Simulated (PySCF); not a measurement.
# C2H5Cl2Si2 (SMILES C=C[SiH](Cl)[SiH]Cl): levels of theory compared

We compute a comparison of 4 runs (UHF/3-21G, UTPSSh/6-31G*, UB3LYP/6-31G*, UMP2/6-31G) of C2H5Cl2Si2. 

Program for the calculation: PySCF 2.14.0.

## Step 1: Starting point

The species is C2H5Cl2Si2 (11 atoms), meant as a doublet with charge 0. SMILES: `C=C[SiH](Cl)[SiH]Cl`. Geometry: relaxed at PBE0-D4/def2-TZVP. This is one conformer, not always the lowest.

Bond lengths: C1–C2 1.330 Å, C2–Si3 1.851 Å, Si3–Cl4 2.062 Å, Si3–Si5 2.341 Å, Si5–Cl6 2.068 Å, C1–H7 1.086 Å, C1–H8 1.086 Å, C2–H9 1.089 Å, Si3–H10 1.484 Å, Si5–H11 1.491 Å. Some angles: C1–C2–Si3 124.4°, C2–Si3–Cl4 109.9°, C2–Si3–Si5 111.7°, Cl4–Si3–Si5 106.3°, Si3–Si5–Cl6 108.3°, C1–C2–H9 119.0°, Si3–C2–H9 116.5°, C2–C1–H7 121.7°, C2–C1–H8 121.8°, C2–Si3–H10 111.2°.

## Step 2: Energy and forces at UHF/3-21G (run 1)

job.py

```python
# C=C[SiH](Cl)[SiH]Cl
from pyscf import gto

system = gto.M(
    atom='''
C    0.091200  -1.816900   0.980800
C    0.181600  -0.490100   0.982100
Si   0.837900   0.516100  -0.426600
Cl   1.574800  -0.728400  -1.896500
Si  -0.843800   1.795600  -1.433500
Cl  -1.707000   2.989200   0.018500
H    0.430200  -2.411000   0.137600
H   -0.320600  -2.363000   1.824300
H   -0.177600   0.063000   1.849300
H    1.931600   1.414300   0.020000
H   -1.933100   0.974100  -2.035400
''',
    max_memory=1860,
    verbose=3,
    basis='3-21g',
    spin=1,
)

mf = system.UHF()
mf.conv_tol = 1e-10
mf.kernel()
if not mf.converged:
    mf = mf.newton().run(mf.mo_coeff, mf.mo_occ)

e_tot = mf.e_tot
print('Final energy', e_tot)
grad = mf.nuc_grad_method().kernel()
dip = mf.dip_moment()
pop, q = mf.mulliken_pop()
```

On the command line:

```bash
OMP_NUM_THREADS=1 python job.py
```

Log:

```text
converged SCF energy = -1567.63840431483  <S^2> = 0.8071109  2S+1 = 2.056318
Final energy -1567.6384043148328
--------------- UHF gradients ---------------
         x                y                z
0 C    -0.0001004609     0.0038272882    -0.0002869721
1 C     0.0093204944     0.0090965884    -0.0145348735
2 Si     0.0037986982    -0.0329587075    -0.0295414708
3 Cl    -0.0169621176     0.0275298093     0.0329059287
4 Si    -0.0107343977     0.0241098574     0.0369333029
5 Cl     0.0194508858    -0.0275422293    -0.0329307685
6 H     0.0031792307    -0.0035419208    -0.0074302683
7 H    -0.0035442136    -0.0040651459     0.0069252211
8 H    -0.0031179080     0.0034611226     0.0066147509
9 H     0.0011628564     0.0013334566     0.0021513858
10 H    -0.0024530678    -0.0012501189    -0.0008062362
----------------------------------------------
Dipole moment(X, Y, Z, Debye):  0.09057, -1.14944,  0.72588
 ** Mulliken pop       alpha | beta **
pop of  0 C 1s        0.99381 | 0.99358
pop of  0 C 2s        0.20148 | 0.19692
pop of  0 C 3s        0.51466 | 0.46266
pop of  0 C 2px       0.24702 | 0.15639
pop of  0 C 2py       0.31889 | 0.30708
pop of  0 C 2pz       0.28208 | 0.25791
pop of  0 C 3px       0.33762 | 0.20941
pop of  0 C 3py       0.17246 | 0.15567
pop of  0 C 3pz       0.30256 | 0.26687
pop of  1 C 1s        0.99401 | 0.99413
pop of  1 C 2s        0.18331 | 0.18639
pop of  1 C 3s        0.51409 | 0.55410
pop of  1 C 2px       0.17724 | 0.25910
pop of  1 C 2py       0.30355 | 0.31105
pop of  1 C 2pz       0.25167 | 0.26709
pop of  1 C 3px       0.26268 | 0.38106
pop of  1 C 3py       0.20465 | 0.22289
pop of  1 C 3pz       0.31518 | 0.34400
pop of  2 Si 1s        0.99932 | 0.99931
pop of  2 Si 2s        0.98817 | 0.98784
pop of  2 Si 3s        0.35945 | 0.35000
pop of  2 Si 4s        0.23935 | 0.24967
pop of  2 Si 2px       0.97895 | 0.97849
pop of  2 Si 2py       0.97743 | 0.97722
pop of  2 Si 2pz       0.97743 | 0.97731
pop of  2 Si 3px       0.29225 | 0.27376
pop of  2 Si 3py       0.26575 | 0.25831
[... 41 lines of this table left out ...]
pop of  5 Cl 4py       0.41112 | 0.42326
pop of  5 Cl 4pz       0.40118 | 0.40955
pop of  6 H 1s        0.23046 | 0.23960
pop of  6 H 2s        0.13467 | 0.15246
pop of  7 H 1s        0.23085 | 0.23948
pop of  7 H 2s        0.13878 | 0.15616
pop of  8 H 1s        0.23338 | 0.22540
pop of  8 H 2s        0.15170 | 0.13555
pop of  9 H 1s        0.20945 | 0.21497
pop of  9 H 2s        0.35259 | 0.36757
pop of  10 H 1s        0.20643 | 0.20769
pop of  10 H 2s        0.34135 | 0.37198
In total            40.00000 | 39.00000
 ** Mulliken atomic charges   ( Nelec_alpha | Nelec_beta ) **
charge of  0C =     -0.37705  (     3.37057      3.00648 )
charge of  1C =     -0.72617  (     3.20636      3.51981 )
charge of  2Si =      0.99650  (     6.50945      6.49404 )
charge of  3Cl =     -0.46500  (     8.73091      8.73409 )
charge of  4Si =      0.57996  (     7.21414      6.20590 )
charge of  5Cl =     -0.46771  (     8.73890      8.72880 )
charge of  6H =      0.24281  (     0.36513      0.39206 )
charge of  7H =      0.23472  (     0.36963      0.39565 )
charge of  8H =      0.25397  (     0.38508      0.36095 )
charge of  9H =     -0.14459  (     0.56204      0.58255 )
charge of  10H =     -0.12745  (     0.54778      0.57967 )
```

It took 4.8 s on 1 thread of Arm Neoverse V2, shared host; peak memory 0.16 GiB.

## Step 3: Energy and gradient at UTPSSh/6-31G(d) (spherical functions) (run 2)

geometry.xyz

```xyz
11
C2H5Cl2Si2
C      0.091200    -1.816900     0.980800
C      0.181600    -0.490100     0.982100
Si     0.837900     0.516100    -0.426600
Cl     1.574800    -0.728400    -1.896500
Si    -0.843800     1.795600    -1.433500
Cl    -1.707000     2.989200     0.018500
H      0.430200    -2.411000     0.137600
H     -0.320600    -2.363000     1.824300
H     -0.177600     0.063000     1.849300
H      1.931600     1.414300     0.020000
H     -1.933100     0.974100    -2.035400
```

run.py

```python
from pyscf import gto, dft

mol = gto.Mole()
mol.atom = 'geometry.xyz'
mol.basis = '6-31g*'
mol.spin = 1
mol.verbose = 4
mol.max_memory = 1860
mol.build()

mf = dft.UKS(mol)
mf.xc = 'tpssh'
mf.conv_tol = 1e-10
mf.grids.level = 5
mf.kernel()
if not mf.converged:
    mf = mf.newton().run(mf.mo_coeff, mf.mo_occ)

etot = mf.e_tot
print('E(%s) = %.9f' % ('TPSSH', etot))
grad = mf.nuc_grad_method().kernel()
dip = mf.dip_moment()
pop, q = mf.mulliken_pop()
```

On the command line:

```bash
OMP_NUM_THREADS=1 python run.py
```

Log:

```text
PySCF version 2.14.0

[... 59 lines left out ...]
WARN: HOMO -0.17896473947954 >= LUMO -0.178964739479539
[... 54 lines left out ...]
converged SCF energy = -1578.63542440814  <S^2> = 0.7532883  2S+1 = 2.0032856
[... 2 lines left out ...]
******** <class 'pyscf.grad.uks.Gradients'> for <class 'pyscf.dft.uks.UKS'> ********
unit = Eh/Bohr
grid_response = False
--------------- UKS gradients ---------------
         x                y                z
0 C     0.0009138272     0.0122220447    -0.0002266567
1 C    -0.0004000440    -0.0107726967    -0.0022175364
2 Si     0.0000865020    -0.0070349299    -0.0020149155
[... 7 lines of this table left out ...]
10 H    -0.0004090916    -0.0001889570    -0.0006685672
----------------------------------------------
Dipole moment(X, Y, Z, Debye): -0.08429, -1.03658,  0.95672
 ** Mulliken pop       alpha | beta **
pop of  0 C 1s        0.99845 | 0.99844
pop of  0 C 2s        0.34608 | 0.34464
pop of  0 C 3s        0.30557 | 0.30260
[... 107 lines of this table left out ...]
In total            40.00000 | 39.00000
 ** Mulliken atomic charges   ( Nelec_alpha | Nelec_beta ) **
charge of  0C =     -0.33158  (     3.18982      3.14176 )
charge of  1C =     -0.30125  (     3.14978      3.15147 )
charge of  2Si =      0.45455  (     6.78903      6.75642 )
[... 7 lines of this table left out ...]
charge of  10H =     -0.04619  (     0.52905      0.51714 )
```

Wall time 3.9 min (1 thread of Arm Neoverse V2, shared host); peak memory 1.1 GiB.

Run 3 isn't shown in full; the table further down has it.

## Step 4: Energy and gradient at UMP2/6-31G (run 4)

run.py

```python
# C=C[SiH](Cl)[SiH]Cl
from pyscf import gto, mp

mol = gto.M(
    atom=[
    ('C', (0.091200, -1.816900, 0.980800)),
    ('C', (0.181600, -0.490100, 0.982100)),
    ('Si', (0.837900, 0.516100, -0.426600)),
    ('Cl', (1.574800, -0.728400, -1.896500)),
    ('Si', (-0.843800, 1.795600, -1.433500)),
    ('Cl', (-1.707000, 2.989200, 0.018500)),
    ('H', (0.430200, -2.411000, 0.137600)),
    ('H', (-0.320600, -2.363000, 1.824300)),
    ('H', (-0.177600, 0.063000, 1.849300)),
    ('H', (1.931600, 1.414300, 0.020000)),
    ('H', (-1.933100, 0.974100, -2.035400)),
],
    max_memory=1860,
    charge=0,
    spin=1,
    basis='6-31g',
    verbose=3,
)

mf = mol.UHF()
mf.conv_tol = 1e-10
mf.kernel()
if not mf.converged:
    mf = mf.newton().run(mf.mo_coeff, mf.mo_occ)

pt = mp.MP2(mf, frozen=22).run()
energy = pt.e_tot
print('E(%s) = %.9f' % ('MP2', energy))
grad = pt.nuc_grad_method().kernel()
dip = mf.dip_moment()
pop, q = mf.mulliken_pop()
```

On the command line:

```bash
OMP_NUM_THREADS=1 python run.py
```

Log:

```text
converged SCF energy = -1575.32750938043  <S^2> = 0.81774306  2S+1 = 2.0666331
E(UMP2) = -1575.66710829878  E_corr = -0.339598918349757
E(SCS-UMP2) = -1575.67039255005  E_corr = -0.342883169616537
E(MP2) = -1575.667108299
--------------- UMP2 gradients ---------------
         x                y                z
0 C    -0.0047211140    -0.0476711463    -0.0006792642
1 C     0.0125498438     0.0581639657    -0.0152160230
2 Si     0.0108289501    -0.0355987607    -0.0231405898
3 Cl    -0.0214590749     0.0340725637     0.0398405940
4 Si    -0.0177375838     0.0217646674     0.0387179499
5 Cl     0.0231552415    -0.0336918691    -0.0389468199
6 H    -0.0003449557     0.0029517834     0.0016277089
7 H     0.0006003882     0.0020421048    -0.0018916234
8 H     0.0000297527    -0.0018012736    -0.0021290042
9 H    -0.0056537656    -0.0040008491    -0.0019398641
10 H     0.0027523177     0.0037688138     0.0037569356
----------------------------------------------
Dipole moment(X, Y, Z, Debye):  0.08598, -1.12925,  0.75846
 ** Mulliken pop       alpha | beta **
pop of  0 C 1s        0.99886 | 0.99884
pop of  0 C 2s        0.35281 | 0.34258
pop of  0 C 3s        0.32111 | 0.26466
pop of  0 C 2px       0.32318 | 0.19796
pop of  0 C 2py       0.39212 | 0.37615
pop of  0 C 2pz       0.36216 | 0.32880
pop of  0 C 3px       0.26988 | 0.15488
pop of  0 C 3py       0.11003 | 0.09524
pop of  0 C 3pz       0.21507 | 0.18225
pop of  1 C 1s        0.99890 | 0.99890
pop of  1 C 2s        0.32548 | 0.33274
pop of  1 C 3s        0.31291 | 0.35980
pop of  1 C 2px       0.22591 | 0.34027
pop of  1 C 2py       0.37401 | 0.38508
pop of  1 C 2pz       0.32448 | 0.34710
pop of  1 C 3px       0.19722 | 0.30447
pop of  1 C 3py       0.13249 | 0.14941
pop of  1 C 3pz       0.21278 | 0.24210
pop of  2 Si 1s        0.99987 | 0.99987
pop of  2 Si 2s        0.99927 | 0.99923
pop of  2 Si 3s        0.49905 | 0.48517
pop of  2 Si 4s        0.11463 | 0.13394
pop of  2 Si 2px       0.99608 | 0.99594
pop of  2 Si 2py       0.99570 | 0.99565
pop of  2 Si 2pz       0.99564 | 0.99561
pop of  2 Si 3px       0.35061 | 0.32544
pop of  2 Si 3py       0.31379 | 0.30619
[... 41 lines of this table left out ...]
pop of  5 Cl 4py       0.29610 | 0.30909
pop of  5 Cl 4pz       0.28400 | 0.29773
pop of  6 H 1s        0.26110 | 0.27277
pop of  6 H 2s        0.12450 | 0.14315
pop of  7 H 1s        0.26179 | 0.27286
pop of  7 H 2s        0.13078 | 0.14896
pop of  8 H 1s        0.26683 | 0.25654
pop of  8 H 2s        0.14124 | 0.12400
pop of  9 H 1s        0.24632 | 0.25307
pop of  9 H 2s        0.31746 | 0.33140
pop of  10 H 1s        0.24315 | 0.24471
pop of  10 H 2s        0.31201 | 0.34403
In total            40.00000 | 39.00000
 ** Mulliken atomic charges   ( Nelec_alpha | Nelec_beta ) **
charge of  0C =     -0.28657  (     3.34521      2.94135 )
charge of  1C =     -0.56408  (     3.10419      3.45989 )
charge of  2Si =      0.81124  (     6.60098      6.58778 )
charge of  3Cl =     -0.40492  (     8.70091      8.70400 )
charge of  4Si =      0.56013  (     7.23315      6.20672 )
charge of  5Cl =     -0.41910  (     8.71036      8.70874 )
charge of  6H =      0.19848  (     0.38560      0.41592 )
charge of  7H =      0.18560  (     0.39257      0.42182 )
charge of  8H =      0.21138  (     0.40807      0.38055 )
charge of  9H =     -0.14825  (     0.56378      0.58447 )
charge of  10H =     -0.14391  (     0.55517      0.58875 )
```

Wall time 27 s (1 thread of Arm Neoverse V2, shared host); peak memory 0.41 GiB.

## Step 5: All runs side by side

```
run                                level  integration grid  Cartesian functions   energy (Eh)  dipole moment (D) of the reference  HOMO energy (eV)  LUMO energy (eV)  wall time
  1                            UHF/3-21G                 –                   no  -1567.638404                                1.36             -9.32              0.14      4.8 s
  2  UTPSSh/6-31G* (spherical functions)                 5                   no  -1578.635424                                1.41             -5.79             -3.40    3.9 min
  3  UB3LYP/6-31G* (Cartesian functions)                 5                  yes  -1578.635470                                1.39             -5.97             -3.28    2.1 min
  4                           UMP2/6-31G                 –                   no  -1575.667108                                1.36             -9.29              0.18       27 s
```

## Step 6: What came out

```
                                                         quantity           value
                                              run 4: total energy  -1575.66711 Eh
                      run 4: dipole moment (Hartree–Fock density)          1.36 D
run 4: HOMO energy (Hartree–Fock orbitals) (highest over α and β)        -9.29 eV
 run 4: LUMO energy (Hartree–Fock orbitals) (lowest over α and β)         0.18 eV
              run 4: correlation energy (22 core orbitals frozen)      -339.6 mEh
                         run 4: ⟨S²⟩ of the reference determinant           0.818
                                  run 4: largest force on an atom      3.158 eV/Å
```

What this shows: Over runs 1, 2, 3 the dipole moment (its size) runs from 1.36 D (UHF/3-21G) to 1.41 D (UTPSSh/6-31G*). The two ends differ in method and basis. Totals of different functionals can't be ranked against each other. All runs together took 6.5 min, the longest 3.9 min.
